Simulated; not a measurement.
**Ionisation of Bh⁺: one atom, several choices of relativity**

The task here is to estimate one member of a computed series from the others.

Program: a radial shooting solver on a logarithmic mesh, Libxc functionals. Level of theory: Kohn-Sham, PBEsol, spin-unpolarised, spherical densities. These are calculated values, not measurements, unless marked.

## What is computed

```
element       : bohrium (Z = 107)
charge        : +1
electrons     : 106
configuration : [Rn] 5f14 6d4 7s2
ion           : Bh²⁺, [Rn] 5f14 6d4 7s1
choices       : non-relativistic; scalar-relativistic; Dirac, 2j+1 shares; Dirac, low j first; scalar-relativistic, finite nucleus; Dirac, 2j+1 shares, finite nucleus; Dirac, c × 1.5; Dirac, c × 1.25; Dirac, c × 3
```

Set-up of the first run:

The run's settings:

```text
Z 107
configuration [Rn] 5f14 6d4 7s2 7p0 6f0
relativity non-relativistic
functional pbe_sol,pbe_sol
spin unpolarised
nucleus point
```

Among the steps run: non-relativistic: Bh⁺.

One table of the session follows, with a row left open; its other results are not shown here.

It belongs to the step «non-relativistic: Bh⁺». Radial moments (bohr):

```
level     <r>  outermost maximum (interpolated)  90 % within  nodes
   5p  0.6122                             0.583        0.866      3
   5d  0.6541                             0.606        0.943      2
   6s   1.295                              1.19         1.83      5
   5f  0.7873                             0.664         1.20      1
   6p       ?                                 ?            ?      ?
   6d   1.932                              1.58         2.91      3
   7s   3.302                              2.93         4.74      6
   7p   3.985                              3.47         5.79      5
```

**Question.** Estimate the row for 6p.

**Answer.** <r>: 1.424; outermost maximum (interpolated): 1.28; 90 % within: 2.04; nodes: 4. In the column «<r>» it lies between 6s (1.295) and 6d (1.932).

To keep in mind: Spin polarisation and multiplet splitting of open shells are left out at every level.

Run times: 18 timed runs behind this took 0.15 to 0.25 s of wall time each (median 0.23 s), on one thread (processor not recorded).
